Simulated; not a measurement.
# C2H6SSi: atomisation energy

A script is to give an atomisation energy; the system is C2H6SSi. SMILES: C[Si]SC.

Computed with an electronic-structure code, driven from Python. Level of theory: MP2/6-31G*.

## Step 1: Starting point

Bond lengths: C1–Si2 1.842 Å, Si2–S3 2.143 Å, S3–C4 1.909 Å, C1–H5 1.096 Å, C1–H6 1.037 Å, C1–H7 1.144 Å, C4–H8 1.088 Å, C4–H9 1.018 Å, C4–H10 1.100 Å. Angles: C1–Si2–S3 108.1°, Si2–C1–H5 110.2°, Si2–C1–H6 115.5°, Si2–C1–H7 109.2°, H5–C1–H6 111.5°, H5–C1–H7 104.3°, H6–C1–H7 105.4°, Si2–S3–C4 102.6°, S3–C4–H8 108.7°, S3–C4–H9 110.1°, S3–C4–H10 105.1°, H8–C4–H9 110.3°, H8–C4–H10 108.6°, H9–C4–H10 113.9°.

The script holds or builds the structure itself.

## Step 2: Script

The input, tae.py:

```python
# -*- coding: utf-8 -*-
"""Atomisation energy of C2H6SSi at the given geometry."""

from collections import Counter

import dft as az


def single_point(molecule, charge=0, unpaired=0):
    calc = (
        molecule.calculation()
        .basis(gaussian="6-31G*")
        .correlation("mp2")  # correlation on top of the mean field
    )
    if charge:
        calc = calc.charge(charge)
    if unpaired:
        calc = calc.spin("collinear", total=unpaired)
    return calc.run(threads=1).report["free_energy_ev"]

GEOMETRY = """
C    -0.65740    1.62530    0.37040
Si   -0.98650    0.71690   -1.19740
S    -0.89630   -1.38300   -0.78140
C     0.91240   -1.61840   -0.21810
H    -1.41730    1.37500    1.11930
H     0.30150    1.52410    0.75270
H    -0.79540    2.74710    0.19090
H     1.07410   -1.04030    0.68990
H     1.54950   -1.31050   -0.95010
H     0.99860   -2.68760    0.02680
"""

molecule = az.Crystal.molecule()
for line in GEOMETRY.strip().splitlines():
    symbol, *xyz = line.split()
    molecule = molecule.atom(symbol, [float(v) for v in xyz])

# unpaired electrons of the ground-state atoms
unpaired = {"C": 2, "Si": 2, "S": 2, "H": 1}
counts = Counter(site.symbol for site in molecule.cartesian_sites)
atom_energy = {s: single_point(az.Crystal.molecule().atom(s, (0, 0, 0)), 0, unpaired[s]) for s in counts}
whole = single_point(molecule, 0, 0)
for s, e in atom_energy.items():
    print(f"{s:2s} x{counts[s]}  {e:14.5f} eV")
print(f"C2H6SSi: {whole:.5f} eV")
split = sum(counts[s] * e for s, e in atom_energy.items()) - whole
print(f"atomisation energy (no zero-point term): {split:.3f} eV, {split / sum(counts.values()):.3f} eV an atom")
```

## Step 3: The input behind the calls

The package turns the script's settings into the engine's input (first run):

```yaml
crystal:
  periodic: [false, false, false]
  atoms:
    - { symbol: C, position_ang: [0.0, 0.0, 0.0] }
basis:
  gaussian:
    orbitals: "6-31G*"
magnetization:
  spin_polarized: true
  initial_magnetization: 2.0
correlation:
  method: mp2
```

## Step 4: The run

On the command line:

```bash
> python tae.py
```

Output:

```text
C  x2     -1026.76650 eV
Si x1     -7860.60838 eV
S  x1    -10817.97849 eV
H  x6       -13.55761 eV
C2H6SSi: -20845.76610 eV
atomisation energy (no zero-point term): 32.301 eV, 3.230 eV an atom
```

It took 1.7 s on 1 thread of Arm Neoverse V1, shared host; peak memory 0.2 GiB.

## Step 5: What changed from run to run

The engine's inputs for some of the other runs:

Run 2, against run 1:

```diff
@@ -4 +4 @@
-    - { symbol: C, position_ang: [0.0, 0.0, 0.0] }
+    - { symbol: Si, position_ang: [0.0, 0.0, 0.0] }
```

Run 4, against run 1:

```diff
@@ -4 +4 @@
-    - { symbol: C, position_ang: [0.0, 0.0, 0.0] }
+    - { symbol: H, position_ang: [0.0, 0.0, 0.0] }
@@ -10 +10 @@
-  initial_magnetization: 2.0
+  initial_magnetization: 1.0
```

Run 5, against run 1:

```diff
@@ -4 +4,10 @@
-    - { symbol: C, position_ang: [0.0, 0.0, 0.0] }
+    - { symbol: C, position_ang: [-0.6574, 1.6253, 0.3704] }
+    - { symbol: Si, position_ang: [-0.9865, 0.7169, -1.1974] }
+    - { symbol: S, position_ang: [-0.8963, -1.383, -0.7814] }
+    - { symbol: C, position_ang: [0.9124, -1.6184, -0.2181] }
+    - { symbol: H, position_ang: [-1.4173, 1.375, 1.1193] }
+    - { symbol: H, position_ang: [0.3015, 1.5241, 0.7527] }
+    - { symbol: H, position_ang: [-0.7954, 2.7471, 0.1909] }
+    - { symbol: H, position_ang: [1.0741, -1.0403, 0.6899] }
+    - { symbol: H, position_ang: [1.5495, -1.3105, -0.9501] }
+    - { symbol: H, position_ang: [0.9986, -2.6876, 0.0268] }
@@ -8,3 +16,0 @@
-magnetization:
-  spin_polarized: true
-  initial_magnetization: 2.0
```

## Step 6: The runs side by side

One row for each of the 5 runs:

```csv
run,system,unpaired or total moment,energy (eV),<S²>,iterations in all,CPU time (s)
1,C,2,-1026.7665,2.00,29,0.04
2,Si,2,-7860.6084,2.01,31,0.07
3,S,2,-10817.9785,2.01,33,0.06
4,H,1,-13.5576,0.75,10,0.01
5,C2H6SSi,not set,-20845.7661,0.00,16,1.1
```

Totals carry meaning only in balanced differences at one level of theory.

## Step 7: Summary of results

| quantity | value |
| --- | --- |
| atomisation energy, no zero point | 32.301 eV |
| runs compared | 5 |

In words: Zero-point motion and spin-orbit terms of the atoms are left out, and both would lower it. 32.301 eV from the electronic energies, without the zero-point term. The geometry is a force-field or estimated start, not a minimum of this method, and the basis set is short of its limit. All parts are taken at fixed geometry, without zero-point energy. In double-zeta sets correlated atomisation energies come out some 10 to 15 % low.
